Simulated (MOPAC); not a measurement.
# C3H9AsSi (SMILES C[C@@H]1[SiH2]C[As@H]1), step by step, part 2 of 2

MOPAC 23.2.5.

**4. A calculation of the kind “saddle” at PM6-D3H4 (run 3)**

Input file mol.mop:

```
PM6-D3H4 SADDLE BAR=0.03 XYZ AUX(PRECISION=9) THREADS=1
C3H9AsSi charge 0
C[C@@H]1[SiH2]C[As@H]1
C     -1.820893    -0.901532     0.183514
C     -0.811282     0.226984     0.345068
Si     0.441573     0.544224    -1.022368
C      1.967625     0.202065    -0.006070
As     0.769529    -0.157478     1.543756
H     -2.579586    -0.613900    -0.584328
H     -1.336993    -1.851914    -0.144030
H     -2.351502    -1.087654     1.146639
H     -1.363555     1.151102     0.640781
H      0.382474     1.935741    -1.509554
H      0.297112    -0.339731    -2.193086
H      2.549416    -0.695723    -0.311313
H      2.674989     1.048728     0.106434
H      0.863916     1.185466     2.239814

C     -1.832715    -0.881776     0.145745
C     -0.834869     0.240061     0.369950
Si     0.447285     0.778194    -0.857292
C      1.867349     0.524813     0.007107
As     0.841500    -0.201487     1.501521
H     -2.575233    -0.580464    -0.630572
H     -1.339663    -1.827766    -0.174829
H     -2.387088    -1.088180     1.093517
H     -1.382303     1.126121     0.779136
H      0.168788     1.783736    -1.878732
H      0.647070    -0.824111    -1.969281
H     -0.011360    -0.465901    -2.252527
H      2.925064     0.669335    -0.014365
H      0.820380     0.998794     2.434127
```

Run with:

```sh
mopac mol.mop
```

mol.out (excerpt; [...] marks lines left out):

```text
MOPAC v23.2.5
PM6-D3H4 CALCULATION RESULTS
[...]
           Empirical Formula: C3 H9 Si As  =    14 atoms
      MOLECULAR POINT GROUP   :   C1
[...]
 GRADIENT NORM       0.140221
[...]
 GRADIENT NORM       4.156573
[...]
 GRADIENT NORM      41.038503
[...]
     SCF FIELD WAS ACHIEVED
[...]
          FINAL HEAT OF FORMATION =         73.24308 KCAL/MOL =     306.44903 KJ/MOL
          COSMO AREA              =        144.29 SQUARE ANGSTROMS
          COSMO VOLUME            =        143.96 CUBIC ANGSTROMS
          GRADIENT NORM           =          9.95323          =       2.66011 PER ATOM
          IONIZATION POTENTIAL    =          7.897843 EV
          HOMO LUMO ENERGIES (EV) =         -7.898  0.584
          NO. OF FILLED LEVELS    =         15
          MOLECULAR WEIGHT        =        148.1112         POINT GROUP:  C1
[...]
 DIPOLE           X         Y         Z       TOTAL
 POINT-CHG.    -0.144    -1.691    -0.561     1.787
 HYBRID        -0.258     0.977     0.350     1.069
 SUM           -0.402    -0.714    -0.211     0.846
[...]
 * JOB ENDED NORMALLY *
[...]
```

Wall time 4.8 s (1 thread of Arm Neoverse N1, shared host).

**5. Base: a saddle-point search at PM6-D3H4 (run 4)**

Input file mol.mop:

```
PM6-D3H4 TS CYCLES=150 GNORM=0.1 AUX(PRECISION=6) T=10M THREADS=1
C3H9AsSi charge 0

C -1.976883 1 -0.992006 1 0.103568 1
C -1.023338 1 0.179762 1 0.270680 1
Si 0.158673 1 0.708968 1 -1.063377 1
C 1.648334 1 0.463836 1 -0.222924 1
As 0.677623 1 -0.149909 1 1.371939 1
H -2.746102 1 -0.741905 1 -0.666647 1
H -1.451624 1 -1.922138 1 -0.214792 1
H -2.503608 1 -1.199175 1 1.066166 1
H -1.604157 1 1.061294 1 0.640404 1
H -0.191645 1 1.788856 1 -1.961912 1
H 0.324801 1 -0.487399 1 -2.111122 1
H 1.250497 1 -0.562893 1 -1.466176 1
H 2.682717 1 0.757700 1 -0.197309 1
H 0.698933 1 1.121553 1 2.204904 1
```

Run with:

```sh
mopac mol.mop
```

mol.out (excerpt; [...] marks lines left out):

```text
MOPAC v23.2.5
PM6-D3H4 CALCULATION RESULTS
[...]
 *  GNORM      - EXIT WHEN GRADIENT NORM DROPS BELOW 0.100
[...]
           Empirical Formula: C3 H9 Si As  =    14 atoms
      MOLECULAR POINT GROUP   :   C1
[...]
 CYCLE:     1 TIME:   0.281 TIME LEFT: 10.00M  GRAD.:    38.366 HEAT:  73.36259
[...]
 CYCLE:    22 TIME:   0.008 TIME LEFT:  9.99M  GRAD.:     0.018 HEAT:  73.69379
[...]
     SCF FIELD WAS ACHIEVED
[...]
          FINAL HEAT OF FORMATION =         73.69379 KCAL/MOL =     308.33480 KJ/MOL
          COSMO AREA              =        143.96 SQUARE ANGSTROMS
          COSMO VOLUME            =        143.60 CUBIC ANGSTROMS
          GRADIENT NORM           =          0.01757          =       0.00470 PER ATOM
          IONIZATION POTENTIAL    =          7.764156 EV
          HOMO LUMO ENERGIES (EV) =         -7.764  0.555
          NO. OF FILLED LEVELS    =         15
          MOLECULAR WEIGHT        =        148.1112         POINT GROUP:  C1
[...]
 DIPOLE           X         Y         Z       TOTAL
 POINT-CHG.    -0.368    -1.579    -0.668     1.754
 HYBRID        -0.219     0.878     0.214     0.930
 SUM           -0.587    -0.701    -0.454     1.021
[...]
 * JOB ENDED NORMALLY *
[...]
```

It took 0.52 s on 1 thread of Arm Neoverse N1, shared host.

Steps, from the record of the run:

| step | energy from the first frame kept (eV) | largest force (eV/Å) |
| --- | --- | --- |
| 0 | 0.0000 | 1.3496 |
| 1 | 0.0151 | 0.2883 |
| 2 | 0.0148 | 0.1032 |
| 3 | 0.0145 | 0.0413 |
| 4 | 0.0146 | 0.0275 |
| 5 | 0.0147 | 0.0487 |
| 6 | 0.0145 | 0.0228 |
| 7 | 0.0144 | 0.0113 |
| 8 | 0.0144 | 0.0108 |
| 9 | 0.0144 | 0.0103 |
| 10 | 0.0146 | 0.0300 |
| 11 | 0.0145 | 0.0398 |
| 12 | 0.0145 | 0.0303 |
| 13 | 0.0145 | 0.0417 |
| 14 | 0.0145 | 0.0349 |
| 15 | 0.0145 | 0.0423 |
| 16 | 0.0145 | 0.0278 |
| 17 | 0.0145 | 0.0362 |
| 18 | 0.0148 | 0.0178 |
| 19 | 0.0144 | 0.0115 |
| 20 | 0.0144 | 0.0048 |
| 21 | 0.0144 | 0.0005 |

After the run. Bond lengths: C1–C2 1.520 Å, C2–Si3 1.855 Å, Si3–C4 1.728 Å, C2–As5 2.055 Å, C4–As5 1.960 Å, C1–H6 1.117 Å, C1–H7 1.114 Å, C1–H8 1.116 Å, C2–H9 1.119 Å, Si3–H10 1.451 Å, Si3–H11 1.607 Å, C4–H13 1.072 Å, As5–H14 1.519 Å. Some angles: C1–C2–Si3 123.0°, C1–C2–As5 116.8°, Si3–C2–As5 84.1°, C2–Si3–C4 99.5°, Si3–C4–As5 90.5°, C2–As5–C4 85.9°, C1–C2–H9 108.6°, Si3–C2–H9 110.2°, As5–C2–H9 112.3°, C2–C1–H6 109.5°. A long bond or contact: C4–H12 1.644 Å.

**6. Base: the harmonic vibrations at PM6-D3H4 (run 5)**

Input file input.mop:

```
PM6-D3H4 THERMO FORCE SINGLET AUX(PRECISION=9) THREADS=1
C3H9AsSi

C     -1.975683 +1    -0.996460 +1     0.102652 +1
C     -1.030412 +1     0.182416 +1     0.267291 +1
Si     0.156282 +1     0.717500 +1    -1.054890 +1
C      1.648147 +1     0.441217 +1    -0.227121 +1
As     0.672920 +1    -0.142722 +1     1.369159 +1
H     -2.766847 +1    -0.739328 +1    -0.642416 +1
H     -1.446467 +1    -1.912657 +1    -0.246961 +1
H     -2.473060 +1    -1.227862 +1     1.074374 +1
H     -1.615814 +1     1.060624 +1     0.639365 +1
H     -0.221836 +1     1.817522 +1    -1.922269 +1
H      0.418762 +1    -0.492913 +1    -2.078387 +1
H      1.249253 +1    -0.563770 +1    -1.465068 +1
H      2.688249 +1     0.700512 +1    -0.220524 +1
H      0.701664 +1     1.151059 +1     2.163915 +1
```

Run with:

```sh
mopac input.mop
```

input.out (excerpt; [...] marks lines left out):

```text
MOPAC v23.2.5
PM6-D3H4 CALCULATION RESULTS
[...]
           Empirical Formula: C3 H9 Si As  =    14 atoms
      MOLECULAR POINT GROUP   :   C1
[...]
 DIPOLE           X         Y         Z       TOTAL
 POINT-CHG.    -1.526     0.734    -0.456     1.754
 HYBRID         0.568    -0.416     0.608     0.930
 SUM           -0.958     0.318     0.151     1.021
          GRADIENT NORM =   0.07301
[...]
         ENERGY IS NOT MEANINGFULL. ZERO POINT ENERGY PRINTED
[...]
 FREQUENCY         -2179.46         Si 3 -- H 12         -97.5% (-73.3%)      0.0%
[...]
 FREQUENCY           137.64         C  1 -- C  2         +19.8% (279.8%)      0.1%
[...]
 FREQUENCY          2659.57         C  1 -- H  6         +50.0% ( 73.2%)     98.2%
[...]
 FREQUENCY          2675.86         C  2 -- H  9         +62.2% ( 80.1%)    100.0%
[...]
 FREQUENCY          2779.41         C  4 -- H 13         +97.8% (100.0%)    100.0%
[...]
 FREQUENCY          2843.33         C  1 -- H  7         +34.0% ( 54.8%)     98.1%
[...]
 * JOB ENDED NORMALLY *
[...]
```

Wall time 0.76 s (1 thread of Arm Neoverse N1, shared host).

**7. Base: the intrinsic reaction coordinate at PM6-D3H4 (path step 0.2 angstrom) (run 6)**

input.mop: that of step 6 with these lines changed.

```diff
@@ -1,3 +1,3 @@
-PM6-D3H4 THERMO FORCE SINGLET AUX(PRECISION=9) THREADS=1
-C3H9AsSi
+pm6-d3h4 x-priority=0.2 irc=1* cycles=60 aux(precision=6) t=10m threads=1
+C3H9AsSi charge 0
```

Run with:

```sh
mopac input.mop
```

input.out (excerpt; [...] marks lines left out):

```text
MOPAC v23.2.5
PM6-D3H4 CALCULATION RESULTS
[...]
          CARTESIAN COORDINATES
    NO.       ATOM           X           Y           Z
     1         C         -1.9757     -0.9965      0.1027
     2         C         -1.0304      0.1824      0.2673
     3        Si          0.1563      0.7175     -1.0549
     4         C          1.6481      0.4412     -0.2271
     5        As          0.6729     -0.1427      1.3692
     6         H         -2.7668     -0.7393     -0.6424
     7         H         -1.4465     -1.9127     -0.2470
     8         H         -2.4731     -1.2279      1.0744
     9         H         -1.6158      1.0606      0.6394
    10         H         -0.2218      1.8175     -1.9223
    11         H          0.4188     -0.4929     -2.0784
[...]
           Empirical Formula: C3 H9 Si As  =    14 atoms
      MOLECULAR POINT GROUP   :   C1
[...]
 DIPOLE           X         Y         Z       TOTAL
 POINT-CHG.    -1.526     0.734    -0.456     1.754
 HYBRID         0.568    -0.416     0.608     0.930
 SUM           -0.958     0.318     0.152     1.021
          GRADIENT NORM =   0.08118
[...]
 * JOB ENDED NORMALLY *
[...]
```

Run time: 12 s. Hardware: 1 thread of Arm Neoverse N1, shared host.

The path in brief:

| step | energy from the first frame kept (eV) |
| --- | --- |
| 0 | 0.0000 |
| 2 | 0.0065 |
| 4 | 0.0395 |
| 6 | 0.1059 |
| 8 | 0.2119 |
| 10 | 0.3665 |
| 12 | 0.5818 |
| 14 | 0.8825 |
| 16 | 1.3511 |
| 18 | 2.1357 |
| 20 | 2.9831 |
| 22 | 2.8152 |
| 24 | 2.6078 |
| 26 | 2.4522 |
| 28 | 2.3504 |
| 30 | 2.2896 |
| 32 | 2.2569 |
| 34 | 2.2431 |
| 35 | 2.2418 |

**8. Results**

The summary covers parts 1 to 2.

```
                                quantity                   value
          run 1, PM6-D3H4: dipole moment                  1.19 D
            run 1, PM6-D3H4: HOMO energy                -8.59 eV
            run 1, PM6-D3H4: LUMO energy                 0.78 eV
          run 1, PM6-D3H4: HOMO–LUMO gap                 9.37 eV
      run 1, PM6-D3H4: heat of formation            4.9 kcal/mol
              base, run 2: dipole moment                  3.04 D
                base, run 2: HOMO energy                -7.22 eV
                base, run 2: LUMO energy                 0.64 eV
              base, run 2: HOMO–LUMO gap                 7.86 eV
          base, run 2: heat of formation           56.6 kcal/mol
          run 3, PM6-D3H4: dipole moment                  0.85 D
            run 3, PM6-D3H4: HOMO energy                -7.90 eV
            run 3, PM6-D3H4: LUMO energy                 0.58 eV
          run 3, PM6-D3H4: HOMO–LUMO gap                 8.48 eV
      run 3, PM6-D3H4: heat of formation           73.2 kcal/mol
              base, run 4: dipole moment                  1.02 D
                base, run 4: HOMO energy                -7.76 eV
                base, run 4: LUMO energy                 0.56 eV
              base, run 4: HOMO–LUMO gap                 8.32 eV
          base, run 4: heat of formation           73.7 kcal/mol
          base, run 5: heat of formation           73.7 kcal/mol
 base, run 5: lowest harmonic wavenumber  2179i cm⁻¹ (imaginary)
base, run 5: highest harmonic wavenumber               2843 cm⁻¹
          base, run 6: heat of formation           73.7 kcal/mol
```

What this shows: The optimisation (run 1, PM6-D3H4) took 49 steps and changed the energy by -0.340 eV. The optimisation (base, run 2) took 85 steps and changed the energy by -9.147 eV. 1 mode is imaginary (lowest 2179i cm⁻¹): a first-order saddle point.
